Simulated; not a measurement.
**BaSc3: one candidate structure**

Where does BaSc3 go from the start given, Li3N type (P6/mmm, No. 191)?

Computed with an electronic-structure code (DFT PBE, scalar-relativistic, plane waves, PAW, unless a step's input says otherwise).

1 further run of the same task is left out (it didn't finish).

**1. The starting structure**

Symmetry: P6/mmm, No. 191, hexagonal system. Conventional cell: a = 4.784 Å, b = 4.784 Å, c = 5.048 Å, α = 90.00°, β = 90.00°, γ = 120.00°. Around Ba (site symmetry 6/mmm) lie 8 Sc at 2.52 to 2.76 Å. Sc (site symmetry 6/mmm) has 2 Ba at 2.52 Å as nearest neighbours. Sc (site symmetry -6m2) has 3 Ba at 2.76 Å and 3 Sc at 2.76 Å as nearest neighbours.

As a file:

```cif
data_structure
_symmetry_space_group_name_H-M 'P 1'
_symmetry_Int_Tables_number 1
_cell_length_a 4.7835
_cell_length_b 4.7835
_cell_length_c 5.0485
_cell_angle_alpha 90.000
_cell_angle_beta 90.000
_cell_angle_gamma 120.000
_cell_volume 100.04
loop_
_atom_site_label
_atom_site_type_symbol
_atom_site_fract_x
_atom_site_fract_y
_atom_site_fract_z
_atom_site_occupancy
Ba1 Ba 0.00000 0.00000 0.00000 1
Sc1 Sc 0.00000 0.00000 0.50000 1
Sc2 Sc 0.33333 0.66667 0.00000 1
Sc3 Sc 0.66667 0.33333 0.00000 1
```

This is candidate A: Li3N type (P6/mmm, No. 191).

**2. A first look at the start (candidate A)**

The input, input.yaml:

```yaml
crystal:
  lattice:
    - [4.7835062688, 0.0, 0.0]
    - [-2.3917531344, 4.142637948, 0.0]
    - [0.0, 0.0, 5.0484944772]
  atoms:
    - { symbol: Ba, position: [0.0, 0.0, 0.0] }
    - { symbol: Sc, position: [0.0, 0.0, 0.5] }
    - { symbol: Sc, position: [0.3333333333, 0.6666666667, 0.0] }
    - { symbol: Sc, position: [0.6666666667, 0.3333333333, 0.0] }
basis:
  ecutwfc: 420
kpoints:
  mp_grid: { grid: [6, 6, 4] }
hamiltonian:
  xc: pbe
scf:
  occupations: { method: gaussian, width: 0.1 }
  lower_state_search: "off"
output:
  forces: true
  stress: true
  eigenvalues: true
```

Run with:

```sh
> dft run input.yaml --threads 1 --pin off --max-ram 2560MiB --backend cpu --events-out ev --progress --plain --runs-dir out
```

The program printed, cut to the lines that bear on the results:

```text
[...]
SCF converged after 9 iterations
Free energy (F): -12350.195517 eV
[...]
E sigma→0 (E₀):  -12350.182593 eV
Entropy (-TS):   -0.025847 eV (-6.462 meV/atom)
Fermi energy:    10.670850 eV
[...]
--- Forces (eV/Å), atoms counted from 1 ---
  atom   1  Ba    -0.00000000     0.00000000     0.00000000
  atom   2  Sc    -0.00000000     0.00000000     0.00000000
  atom   3  Sc    -0.00000000    -0.00000000    -0.00000000
  atom   4  Sc     0.00000000     0.00000000     0.00000000
[...]
--- Stress (GPa, compression-positive) ---
       17.672018       0.000000      -0.000000
        0.000000      17.672018      -0.000000
       -0.000000      -0.000000       8.495730
  P = ⅓ Tr σ = 14.6133 GPa (146.133 kbar)
--- Band table (eV; the first three rows and the last of 21) ---
  k-point 0: bands = ["-39.1245", "-38.3037", "-38.0854", "-18.1516", "-17.7588", "-17.7588", "-17.3308", "-17.3308", "-17.1309", "-16.9915", "-16.8098", "-16.7310", "-16.7310", "-2.7587", "-2.7587", "-2.2806", "7.1430", "9.3720", "9.6101", "9.6101", "10.7273", "10.7273", "11.2440", [...]
[...]
```

Run time: 4.4 s. Hardware: 1 thread of Intel Xeon 6975P-C (Granite Rapids), shared host; peak memory 0.4 GiB.

The probe gives pressure 14.6 GPa, largest force 0.00 eV/Å, gap on this mesh none (metal). With stress or forces this large, a rough relaxation on a coarse mesh goes ahead of the careful one.

[end of part 1 of 3]
